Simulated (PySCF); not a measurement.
# C3H5FOSi: core binding energies at several levels of theory, part 4 of 4

PySCF 2.14.0. Atoms count from 0. Earlier steps stand in the parts before.

## 8. Core holes by ΔSCF: SCAN, X2C

Job settings and geometry (Å):

```
{"job": {"kind": "xps", "basis": "def2-TZVP"}, "charge": 0, "multiplicity": 1}
O     -2.616897     1.291045    -0.356755
Si    -2.001607    -0.251545    -0.325436
C     -0.178507    -0.223317    -0.099763
C      1.030065    -0.186173     0.053014
C      2.476071    -0.126378     0.219268
F      2.921516    -1.003514     1.170270
H     -2.428182     1.850168     0.402389
H     -2.336477    -0.848773    -1.641782
H     -2.567787    -1.063050     0.791550
H      2.969755    -0.360240    -0.740210
H      2.770236     0.897314     0.511584
```

Level: delta-SCF UKS SCAN, def2-TZVP on the ionised atom, pcseg-1 elsewhere, spin-free X2C.

What it wrote:

```text
ground state, core basis on atom 0 (O), 130 functions
  cycle   1  E = -582.28399344  |g| = 9.43e-01
  cycle   2  E = -581.79476601  |g| = 1.82e+00
  cycle   3  E = -582.42927705  |g| = 2.56e-01
  cycle   4  E = -582.44158696  |g| = 1.50e-01
  cycle   5  E = -582.44544647  |g| = 9.06e-02
  cycle   6  E = -582.44755642  |g| = 1.34e-02
  cycle   7  E = -582.44759291  |g| = 4.77e-03
  cycle   8  E = -582.44759751  |g| = 1.83e-03
  cycle   9  E = -582.44759981  |g| = 4.72e-04
  E(ground) = -582.48182194 Eh
hole in O 1s of atom 0
  cycle   1  E = -561.83591861  |g| = 2.13e+00
  cycle   2  E = -559.53299060  |g| = 2.39e+00
  cycle   3  E = -562.07764587  |g| = 1.03e+00
  cycle   4  E = -562.37955960  |g| = 6.94e-01
  cycle   5  E = -562.54366923  |g| = 3.78e-01
  cycle   6  E = -562.61308905  |g| = 1.49e-01
  cycle   7  E = -562.62238004  |g| = 3.74e-02
  cycle   8  E = -562.62305907  |g| = 7.85e-03
  cycle   9  E = -562.62309533  |g| = 2.63e-03
  cycle  10  E = -562.62309936  |g| = 1.24e-03
  cycle  11  E = -562.62310120  |g| = 2.87e-04
  E(ion) = -562.65932776 Eh   <S^2> = 0.7608   hole on atom = 1.000   binding energy = 539.398 eV
ground state, core basis on atom 1 (Si), 132 functions
  cycle   1  E = -582.45090435  |g| = 8.90e-02
  cycle   2  E = -582.44764825  |g| = 1.53e-01
  cycle   3  E = -582.45194742  |g| = 3.31e-02
  cycle   4  E = -582.45215728  |g| = 1.57e-02
  cycle   5  E = -582.45221983  |g| = 1.50e-03
  cycle   6  E = -582.45222108  |g| = 5.97e-04
  cycle   7  E = -582.45222025  |g| = 1.59e-04
  E(ground) = -582.44793247 Eh
hole in Si 1s of atom 1
  cycle   1  E = -513.47308798  |g| = 2.95e+00
  cycle   2  E = -512.42017775  |g| = 2.18e+00
  cycle   3  E = -512.98835822  |g| = 1.50e+00
  cycle   4  E = -514.22073020  |g| = 5.90e-01
  cycle   5  E = -514.32697696  |g| = 3.71e-01
  cycle   6  E = -514.39361893  |g| = 1.06e-01
  cycle   7  E = -514.39855396  |g| = 2.87e-02
  cycle   8  E = -514.39891558  |g| = 7.19e-03
  cycle   9  E = -514.39894462  |g| = 3.43e-03
  cycle  10  E = -514.39894845  |g| = 2.23e-03
  cycle  11  E = -514.39895113  |g| = 5.68e-04
  cycle  12  E = -514.39895114  |g| = 2.23e-04
  E(ion) = -514.40295967 Eh   <S^2> = 0.7519   hole on atom = 1.000   binding energy = 1851.598 eV
hole in Si 2p of atom 1
  cycle   1  E = -578.15081055  |g| = 1.18e+00
  cycle   2  E = -577.51171865  |g| = 1.34e+00
  cycle   3  E = -578.09625355  |g| = 7.84e-01
  cycle   4  E = -578.41254704  |g| = 3.14e-01
  cycle   5  E = -578.45646853  |g| = 1.00e-01
  cycle   6  E = -578.46061109  |g| = 4.01e-02
  cycle   7  E = -578.46142670  |g| = 1.12e-02
  cycle   8  E = -578.46147586  |g| = 4.02e-03
  cycle   9  E = -578.46148352  |g| = 1.48e-03
  cycle  10  E = -578.46148586  |g| = 6.02e-04
  cycle  11  E = -578.46148518  |g| = 3.24e-04
  E(ion) = -578.46899002 Eh   <S^2> = 0.7511   hole on atom = 1.003   binding energy = 108.273 eV
  2p3/2 = 108.035 eV   2p1/2 = 108.647 eV
ground state, core basis on atom 2 (C), 130 functions
  cycle   1  E = -582.42322774  |g| = 2.43e-02
  cycle   2  E = -582.42313489  |g| = 3.13e-02
  cycle   3  E = -582.42327363  |g| = 1.88e-02
  cycle   4  E = -582.42336773  |g| = 4.47e-03
  cycle   5  E = -582.42337192  |g| = 1.40e-03
  cycle   6  E = -582.42337246  |g| = 2.79e-04
  E(ground) = -582.46028854 Eh
hole in C 1s of atom 2
  cycle   1  E = -571.17683069  |g| = 1.47e+00
  cycle   2  E = -569.78792141  |g| = 1.98e+00
  cycle   3  E = -571.43860124  |g| = 7.90e-01
  cycle   4  E = -571.68295533  |g| = 3.35e-01
  cycle   5  E = -571.72442465  |g| = 1.68e-01
  cycle   6  E = -571.73819665  |g| = 6.91e-02
  cycle   7  E = -571.74021941  |g| = 1.59e-02
  cycle   8  E = -571.74048902  |g| = 9.65e-03
  cycle   9  E = -571.74072369  |g| = 7.51e-03
  cycle  10  E = -571.74083521  |g| = 5.35e-03
  cycle  11  E = -571.74089180  |g| = 2.03e-03
  cycle  12  E = -571.74089906  |g| = 7.80e-04
  cycle  13  E = -571.74089904  |g| = 3.16e-04
  E(ion) = -571.77640762 Eh   <S^2> = 0.8359   hole on atom = 1.000   binding energy = 290.723 eV
ground state, core basis on atom 3 (C), 130 functions
  cycle   1  E = -582.42335979  |g| = 3.20e-02
  cycle   2  E = -582.42166396  |g| = 8.58e-02
  cycle   3  E = -582.42359047  |g| = 9.73e-03
  cycle   4  E = -582.42361149  |g| = 3.18e-03
  cycle   5  E = -582.42361197  |g| = 9.57e-04
  cycle   6  E = -582.42361360  |g| = 2.28e-04
  E(ground) = -582.46115665 Eh
hole in C 1s of atom 3
  cycle   1  E = -571.15715355  |g| = 1.47e+00
  cycle   2  E = -567.47376272  |g| = 2.73e+00
  cycle   3  E = -571.29082200  |g| = 9.50e-01
  cycle   4  E = -571.49967827  |g| = 6.90e-01
  cycle   5  E = -571.65299878  |g| = 3.64e-01
  cycle   6  E = -571.71512541  |g| = 8.25e-02
  cycle   7  E = -571.71962741  |g| = 2.12e-02
  cycle   8  E = -571.72009993  |g| = 1.06e-02
  cycle   9  E = -571.72030133  |g| = 7.39e-03
  cycle  10  E = -571.72044030  |g| = 6.16e-03
  cycle  11  E = -571.72051989  |g| = 2.82e-03
  cycle  12  E = -571.72053439  |g| = 1.52e-03
  cycle  13  E = -571.72054006  |g| = 8.91e-04
  cycle  14  E = -571.72054165  |g| = 5.01e-04
  cycle  15  E = -571.72054214  |g| = 2.21e-04
  E(ion) = -571.75631043 Eh   <S^2> = 0.8482   hole on atom = 1.000   binding energy = 291.294 eV
ground state, core basis on atom 4 (C), 130 functions
  cycle   1  E = -582.42347004  |g| = 2.98e-02
  cycle   2  E = -582.42257530  |g| = 6.63e-02
  cycle   3  E = -582.42360366  |g| = 1.48e-02
  cycle   4  E = -582.42365898  |g| = 4.38e-03
  cycle   5  E = -582.42366190  |g| = 1.32e-03
  cycle   6  E = -582.42366237  |g| = 2.84e-04
  E(ground) = -582.45948202 Eh
hole in C 1s of atom 4
  cycle   1  E = -571.06738209  |g| = 1.46e+00
  cycle   2  E = -566.91062887  |g| = 2.84e+00
  cycle   3  E = -570.91111324  |g| = 1.15e+00
  cycle   4  E = -571.47919775  |g| = 5.16e-01
  cycle   5  E = -571.54547161  |g| = 3.40e-01
  cycle   6  E = -571.58982612  |g| = 1.45e-01
  cycle   7  E = -571.60041385  |g| = 1.65e-02
  cycle   8  E = -571.60054104  |g| = 8.55e-03
  cycle   9  E = -571.60058238  |g| = 4.83e-03
  cycle  10  E = -571.60060167  |g| = 2.72e-03
  cycle  11  E = -571.60061072  |g| = 1.61e-03
  cycle  12  E = -571.60061737  |g| = 9.28e-04
  cycle  13  E = -571.60062060  |g| = 5.59e-04
  cycle  14  E = -571.60062348  |g| = 2.87e-04
  E(ion) = -571.63649268 Eh   <S^2> = 0.7724   hole on atom = 1.000   binding energy = 294.509 eV
ground state, core basis on atom 5 (F), 130 functions
  cycle   1  E = -582.45933545  |g| = 5.43e-02
  cycle   2  E = -582.45879578  |g| = 7.70e-02
  cycle   3  E = -582.45962026  |g| = 1.19e-02
  cycle   4  E = -582.45962995  |g| = 7.59e-03
  cycle   5  E = -582.45964323  |g| = 2.89e-03
  cycle   6  E = -582.45964534  |g| = 1.76e-04
  E(ground) = -582.49701578 Eh
hole in F 1s of atom 5
  cycle   1  E = -556.10451700  |g| = 2.45e+00
  cycle   2  E = -554.12155050  |g| = 2.39e+00
  cycle   3  E = -555.47388017  |g| = 1.57e+00
  cycle   4  E = -556.81364287  |g| = 5.83e-01
  cycle   5  E = -556.82541451  |g| = 5.11e-01
  cycle   6  E = -556.95577566  |g| = 1.74e-01
  cycle   7  E = -556.96941937  |g| = 4.88e-02
  cycle   8  E = -556.97059042  |g| = 5.98e-03
  cycle   9  E = -556.97060955  |g| = 1.83e-03
  cycle  10  E = -556.97061285  |g| = 8.57e-04
  cycle  11  E = -556.97061353  |g| = 5.30e-04
  cycle  12  E = -556.97061463  |g| = 3.68e-04
  E(ion) = -557.01408656 Eh   <S^2> = 0.7577   hole on atom = 1.000   binding energy = 693.426 eV
```

Run time: 36 s. Hardware: 1 thread of Arm Neoverse V1, shared host; peak memory 0.53 GiB.

Binding energies by hole, beside the orbital energy of the ground state; the difference holds orbital relaxation and, for a density functional, its self-interaction error:

| hole | stands for | environment | ΔSCF (eV; 2p as the shell's mean) | −ε (eV) | ⟨S²⟩ |
| --- | --- | --- | --- | --- | --- |
| O1s on O0 | O0 | oxygen bonded to Si, H | 539.40 | 516.8 | 0.761 |
| Si1s on Si1 | Si1 | silicon bonded to C, O, 2 H | 1851.60 | 1795.2 | 0.752 |
| Si2p on Si1 | Si1 | silicon bonded to C, O, 2 H | 108.24 | 97.1 | 0.751 |
| C1s on C2 | C2 | alkyne carbon | 290.72 | 273.6 | 0.836 |
| C1s on C3 | C3 | alkyne carbon | 291.29 | 274.2 | 0.848 |
| C1s on C4 | C4 | propargylic sp3 CH2 bonded to F | 294.51 | 276.7 | 0.772 |
| F1s on F5 | F5 | fluorine on an sp3 carbon | 693.43 | 666.8 | 0.758 |

With the spin-orbit splitting: Si1 2p3/2 108.03, 2p1/2 108.65 eV. The table gives each 2p level as the mean over the whole 2p shell (two parts 2p3/2, one part 2p1/2), which differs a little from the single hole in the log.

## 9. X-ray photoelectron lines: SCAN, non-relativistic

The job, as its differences from that of step 8:

```diff
@@ -1,2 +1,2 @@
-{"job": {"kind": "xps", "basis": "def2-TZVP"}, "charge": 0, "multiplicity": 1}
+{"job": {"kind": "xps", "x2c": false}, "charge": 0, "multiplicity": 1}
 O     -2.616897     1.291045    -0.356755
```

Level: delta-SCF UKS SCAN, pcX-2 on the ionised atom, pcseg-1 elsewhere, non-relativistic.

What it wrote:

```text
ground state, core basis on atom 0 (O), 144 functions
  cycle   1  E = -581.56028087  |g| = 9.43e-01
  cycle   2  E = -581.08122193  |g| = 1.81e+00
  cycle   3  E = -581.70370778  |g| = 2.57e-01
  cycle   4  E = -581.71572252  |g| = 1.52e-01
  cycle   5  E = -581.71973977  |g| = 8.96e-02
  cycle   6  E = -581.72179352  |g| = 1.44e-02
  cycle   7  E = -581.72183366  |g| = 6.06e-03
  cycle   8  E = -581.72184045  |g| = 2.36e-03
  cycle   9  E = -581.72184328  |g| = 4.95e-04
  E(ground) = -581.75586955 Eh
hole in O 1s of atom 0
  cycle   1  E = -561.12388182  |g| = 2.21e+00
  cycle   2  E = -558.76971165  |g| = 2.63e+00
  cycle   3  E = -561.45655130  |g| = 9.67e-01
  cycle   4  E = -561.66986581  |g| = 7.22e-01
  cycle   5  E = -561.86464512  |g| = 3.63e-01
  cycle   6  E = -561.92764519  |g| = 1.42e-01
  cycle   7  E = -561.93595210  |g| = 3.68e-02
  cycle   8  E = -561.93660217  |g| = 7.33e-03
  cycle   9  E = -561.93663270  |g| = 2.62e-03
  cycle  10  E = -561.93663576  |g| = 1.22e-03
  cycle  11  E = -561.93663724  |g| = 2.85e-04
  E(ion) = -561.97204334 Eh   <S^2> = 0.7616   hole on atom = 1.000   binding energy = 538.345 eV
ground state, core basis on atom 1 (Si), 155 functions
  cycle   1  E = -581.73517740  |g| = 6.74e-02
  cycle   2  E = -581.73313603  |g| = 1.20e-01
  cycle   3  E = -581.73582799  |g| = 2.32e-02
  cycle   4  E = -581.73591482  |g| = 1.41e-02
  cycle   5  E = -581.73596511  |g| = 2.79e-03
  cycle   6  E = -581.73596864  |g| = 3.16e-04
  E(ground) = -581.73235758 Eh
hole in Si 1s of atom 1
  cycle   1  E = -512.94497163  |g| = 4.32e+00
  cycle   2  E = -512.03039017  |g| = 2.50e+00
  cycle   3  E = -510.47492187  |g| = 2.25e+00
  cycle   4  E = -513.82686306  |g| = 5.61e-01
  cycle   5  E = -513.82311439  |g| = 5.68e-01
  cycle   6  E = -513.97579753  |g| = 1.44e-01
  cycle   7  E = -513.98505140  |g| = 3.34e-02
  cycle   8  E = -513.98537550  |g| = 2.10e-02
  cycle   9  E = -513.98554973  |g| = 5.73e-03
  cycle  10  E = -513.98555914  |g| = 3.27e-03
  cycle  11  E = -513.98556637  |g| = 7.46e-04
  cycle  12  E = -513.98556493  |g| = 2.76e-04
  E(ion) = -513.98904840 Eh   <S^2> = 0.7522   hole on atom = 1.000   binding energy = 1843.389 eV
hole in Si 2p of atom 1
  cycle   1  E = -577.43865348  |g| = 1.23e+00
  cycle   2  E = -576.84521546  |g| = 1.38e+00
  cycle   3  E = -577.40962250  |g| = 7.67e-01
  cycle   4  E = -577.70751273  |g| = 3.09e-01
  cycle   5  E = -577.74970281  |g| = 1.00e-01
  cycle   6  E = -577.75393258  |g| = 3.82e-02
  cycle   7  E = -577.75467134  |g| = 1.08e-02
  cycle   8  E = -577.75470897  |g| = 5.03e-03
  cycle   9  E = -577.75471933  |g| = 1.61e-03
  cycle  10  E = -577.75472166  |g| = 6.02e-04
  cycle  11  E = -577.75472156  |g| = 3.20e-04
  E(ion) = -577.76174088 Eh   <S^2> = 0.7513   hole on atom = 1.003   binding energy = 108.046 eV
  2p3/2 = 107.810 eV   2p1/2 = 108.428 eV
ground state, core basis on atom 2 (C), 144 functions
  cycle   1  E = -581.69664023  |g| = 4.84e-02
  cycle   2  E = -581.69632165  |g| = 4.90e-02
  cycle   3  E = -581.69652053  |g| = 3.61e-02
  cycle   4  E = -581.69679821  |g| = 1.56e-02
  cycle   5  E = -581.69685981  |g| = 2.74e-03
  cycle   6  E = -581.69686089  |g| = 3.74e-04
  E(ground) = -581.73345130 Eh
hole in C 1s of atom 2
  cycle   1  E = -570.45290839  |g| = 1.51e+00
  cycle   2  E = -568.99243141  |g| = 2.16e+00
  cycle   3  E = -570.81512164  |g| = 6.88e-01
  cycle   4  E = -570.96761133  |g| = 3.79e-01
  cycle   5  E = -571.02328170  |g| = 1.35e-01
  cycle   6  E = -571.03235595  |g| = 6.22e-02
  cycle   7  E = -571.03397504  |g| = 1.91e-02
  cycle   8  E = -571.03431508  |g| = 1.06e-02
  cycle   9  E = -571.03451398  |g| = 7.51e-03
  cycle  10  E = -571.03462438  |g| = 5.85e-03
  cycle  11  E = -571.03467335  |g| = 2.38e-03
  cycle  12  E = -571.03468035  |g| = 7.25e-04
  cycle  13  E = -571.03468137  |g| = 2.41e-04
  E(ion) = -571.07009858 Eh   <S^2> = 0.8440   hole on atom = 1.000   binding energy = 290.165 eV
ground state, core basis on atom 3 (C), 144 functions
  cycle   1  E = -581.69644174  |g| = 4.83e-02
  cycle   2  E = -581.69496057  |g| = 8.06e-02
  cycle   3  E = -581.69637954  |g| = 3.24e-02
  cycle   4  E = -581.69664918  |g| = 8.46e-03
  cycle   5  E = -581.69666286  |g| = 1.58e-03
  cycle   6  E = -581.69666080  |g| = 3.22e-04
  E(ground) = -581.73386904 Eh
hole in C 1s of atom 3
  cycle   1  E = -570.43221409  |g| = 1.51e+00
  cycle   2  E = -566.66214507  |g| = 2.89e+00
  cycle   3  E = -570.58789500  |g| = 9.51e-01
  cycle   4  E = -570.78720334  |g| = 7.08e-01
  cycle   5  E = -570.95166520  |g| = 3.52e-01
  cycle   6  E = -571.00815292  |g| = 8.00e-02
  cycle   7  E = -571.01224106  |g| = 2.16e-02
  cycle   8  E = -571.01277256  |g| = 1.14e-02
  cycle   9  E = -571.01299760  |g| = 8.08e-03
  cycle  10  E = -571.01315593  |g| = 6.47e-03
  cycle  11  E = -571.01323735  |g| = 3.04e-03
  cycle  12  E = -571.01325141  |g| = 1.57e-03
  cycle  13  E = -571.01325431  |g| = 7.16e-04
  cycle  14  E = -571.01325421  |g| = 3.76e-04
  E(ion) = -571.04894660 Eh   <S^2> = 0.8595   hole on atom = 1.000   binding energy = 290.752 eV
ground state, core basis on atom 4 (C), 144 functions
  cycle   1  E = -581.69673950  |g| = 4.39e-02
  cycle   2  E = -581.69609678  |g| = 5.54e-02
  cycle   3  E = -581.69650567  |g| = 3.68e-02
  cycle   4  E = -581.69684824  |g| = 1.08e-02
  cycle   5  E = -581.69687176  |g| = 1.54e-03
  cycle   6  E = -581.69687349  |g| = 3.69e-04
  E(ground) = -581.73245414 Eh
hole in C 1s of atom 4
  cycle   1  E = -570.34172470  |g| = 1.50e+00
  cycle   2  E = -566.01339773  |g| = 3.03e+00
  cycle   3  E = -570.24651732  |g| = 1.12e+00
  cycle   4  E = -570.75299695  |g| = 5.48e-01
  cycle   5  E = -570.83475153  |g| = 3.43e-01
  cycle   6  E = -570.88006865  |g| = 1.39e-01
  cycle   7  E = -570.88985325  |g| = 1.37e-02
  cycle   8  E = -570.88995274  |g| = 7.32e-03
  cycle   9  E = -570.88998811  |g| = 3.95e-03
  cycle  10  E = -570.89000175  |g| = 2.59e-03
  cycle  11  E = -570.89001250  |g| = 1.72e-03
  cycle  12  E = -570.89001955  |g| = 1.02e-03
  cycle  13  E = -570.89002326  |g| = 5.95e-04
  cycle  14  E = -570.89002683  |g| = 3.03e-04
  E(ion) = -570.92598304 Eh   <S^2> = 0.7736   hole on atom = 1.000   binding energy = 294.059 eV
ground state, core basis on atom 5 (F), 144 functions
  cycle   1  E = -581.73374930  |g| = 6.07e-02
  cycle   2  E = -581.73355300  |g| = 4.72e-02
  cycle   3  E = -581.73374229  |g| = 3.12e-02
  cycle   4  E = -581.73386740  |g| = 5.67e-03
  cycle   5  E = -581.73387405  |g| = 2.53e-03
  cycle   6  E = -581.73387588  |g| = 4.08e-04
  E(ground) = -581.77157724 Eh
hole in F 1s of atom 5
  cycle   1  E = -555.40372832  |g| = 2.57e+00
  cycle   2  E = -553.38471504  |g| = 2.64e+00
  cycle   3  E = -554.96246618  |g| = 1.49e+00
  cycle   4  E = -556.11117056  |g| = 6.22e-01
  cycle   5  E = -556.16460902  |g| = 4.91e-01
  cycle   6  E = -556.28055123  |g| = 1.71e-01
  cycle   7  E = -556.29373285  |g| = 4.72e-02
  cycle   8  E = -556.29482879  |g| = 5.27e-03
  cycle   9  E = -556.29484005  |g| = 2.24e-03
  cycle  10  E = -556.29484407  |g| = 1.19e-03
  cycle  11  E = -556.29484666  |g| = 5.52e-04
  cycle  12  E = -556.29484668  |g| = 3.81e-04
  E(ion) = -556.33846511 Eh   <S^2> = 0.7584   hole on atom = 1.000   binding energy = 692.070 eV
```

Run time: 37 s. Hardware: 1 thread of Arm Neoverse V1, shared host; peak memory 0.54 GiB.

Binding energies by hole, beside the orbital energy of the ground state; the difference holds orbital relaxation and, for a density functional, its self-interaction error:

| hole | stands for | environment | ΔSCF (eV; 2p as the shell's mean) | −ε (eV) | ⟨S²⟩ |
| --- | --- | --- | --- | --- | --- |
| O1s on O0 | O0 | oxygen bonded to Si, H | 538.35 | 516.6 | 0.762 |
| Si1s on Si1 | Si1 | silicon bonded to C, O, 2 H | 1843.39 | 1790.1 | 0.752 |
| Si2p on Si1 | Si1 | silicon bonded to C, O, 2 H | 108.02 | 97.0 | 0.751 |
| C1s on C2 | C2 | alkyne carbon | 290.16 | 273.6 | 0.844 |
| C1s on C3 | C3 | alkyne carbon | 290.75 (doubtful) | 274.2 | 0.860 |
| C1s on C4 | C4 | propargylic sp3 CH2 bonded to F | 294.06 | 276.7 | 0.774 |
| F1s on F5 | F5 | fluorine on an sp3 carbon | 692.07 | 666.2 | 0.758 |

Doubtful: the ion did not converge, its hole moved, or its ⟨S²⟩ is well above 0.75. Rows just under that mark are hardly safer.

With the spin-orbit splitting: Si1 2p3/2 107.81, 2p1/2 108.43 eV. The table gives each 2p level as the mean over the whole 2p shell (two parts 2p3/2, one part 2p1/2), which differs a little from the single hole in the log.

## 10. Outcome

This closing draws on all 4 parts.

| quantity | value |
| --- | --- |
| C1s binding energies, SCAN/pcX-2 (standing for 2 of 3 atoms) | C4 294.16, C2 290.27 eV |
| O1s binding energies, SCAN/pcX-2 | O0 538.73 eV |
| Si1s binding energies, SCAN/pcX-2 | Si1 1847.74 eV |
| Si2p binding energies, SCAN/pcX-2 | Si1 107.98 eV |
| F1s binding energies, SCAN/pcX-2 | F5 692.71 eV |
| C1s binding energies, B3LYP/pcX-2 | C4 294.22, C3 291.01, C2 290.40 eV |
| O1s binding energies, B3LYP/pcX-2 | O0 538.54 eV |
| Si1s binding energies, B3LYP/pcX-2 | Si1 1846.44 eV |
| Si2p binding energies, B3LYP/pcX-2 | Si1 107.98 eV |
| F1s binding energies, B3LYP/pcX-2 | F5 692.41 eV |
| C1s binding energies, PBE0/pcX-2 | C4 293.67, C3 290.50, C2 289.90 eV |
| O1s binding energies, PBE0/pcX-2 | O0 538.01 eV |
| Si1s binding energies, PBE0/pcX-2 | Si1 1845.57 eV |
| Si2p binding energies, PBE0/pcX-2 | Si1 107.63 eV |
| F1s binding energies, PBE0/pcX-2 | F5 691.85 eV |
| C1s binding energies, PBE/pcX-2 | C4 293.09, C3 289.99, C2 289.43 eV |
| O1s binding energies, PBE/pcX-2 | O0 537.70 eV |
| Si1s binding energies, PBE/pcX-2 | Si1 1844.31 eV |
| Si2p binding energies, PBE/pcX-2 | Si1 107.20 eV |
| F1s binding energies, PBE/pcX-2 | F5 691.54 eV |
| O1s binding energies, HF/pcX-2 | O0 538.16 eV |
| Si1s binding energies, HF/pcX-2 | Si1 1848.89 eV |
| Si2p binding energies, HF/pcX-2 | Si1 107.63 eV |
| F1s binding energies, HF/pcX-2 | F5 691.94 eV |
| C1s binding energies, SCAN/pcX-1 (standing for 2 of 3 atoms) | C4 294.17, C2 290.33 eV |
| O1s binding energies, SCAN/pcX-1 | O0 538.82 eV |
| Si1s binding energies, SCAN/pcX-1 | Si1 1847.90 eV |
| Si2p binding energies, SCAN/pcX-1 | Si1 108.25 eV |
| F1s binding energies, SCAN/pcX-1 | F5 692.79 eV |
| C1s binding energies, SCAN/def2-TZVP | C4 294.51, C3 291.29, C2 290.72 eV |
| O1s binding energies, SCAN/def2-TZVP | O0 539.40 eV |
| Si1s binding energies, SCAN/def2-TZVP | Si1 1851.60 eV |
| Si2p binding energies, SCAN/def2-TZVP | Si1 108.24 eV |
| F1s binding energies, SCAN/def2-TZVP | F5 693.43 eV |
| C1s binding energies, SCAN/pcX-2, non-relativistic (standing for 2 of 3 atoms) | C4 294.06, C2 290.16 eV |
| O1s binding energies, SCAN/pcX-2, non-relativistic | O0 538.35 eV |
| Si1s binding energies, SCAN/pcX-2, non-relativistic | Si1 1843.39 eV |
| Si2p binding energies, SCAN/pcX-2, non-relativistic | Si1 108.02 eV |
| F1s binding energies, SCAN/pcX-2, non-relativistic | F5 692.07 eV |

In words: Single values in the summary come from the first sound run of each kind (SCAN/pcX-2), which need not be the best level. At SCAN/pcX-2: The C1s levels kept as sound span 3.89 eV, from C2 (alkyne carbon) up to C4 (propargylic sp3 CH2 bonded to F). Only 2 of the 3 C atoms are covered by sound results. At B3LYP/pcX-2: The C1s levels kept as sound span 3.82 eV, from C2 (alkyne carbon) up to C4 (propargylic sp3 CH2 bonded to F). At PBE0/pcX-2: The C1s levels kept as sound span 3.77 eV, from C2 (alkyne carbon) up to C4 (propargylic sp3 CH2 bonded to F). At PBE/pcX-2: C4 (propargylic sp3 CH2 bonded to F) binds its C1s electron 3.66 eV more tightly than C2 (alkyne carbon). At SCAN/pcX-1: C4 (propargylic sp3 CH2 bonded to F) binds its C1s electron 3.84 eV more tightly than C2 (alkyne carbon). At SCAN/def2-TZVP: The C1s levels kept as sound span 3.79 eV, from C2 (alkyne carbon) up to C4 (propargylic sp3 CH2 bonded to F). At SCAN/pcX-2, non-relativistic: C4 (propargylic sp3 CH2 bonded to F) binds its C1s electron 3.89 eV more tightly than C2 (alkyne carbon).
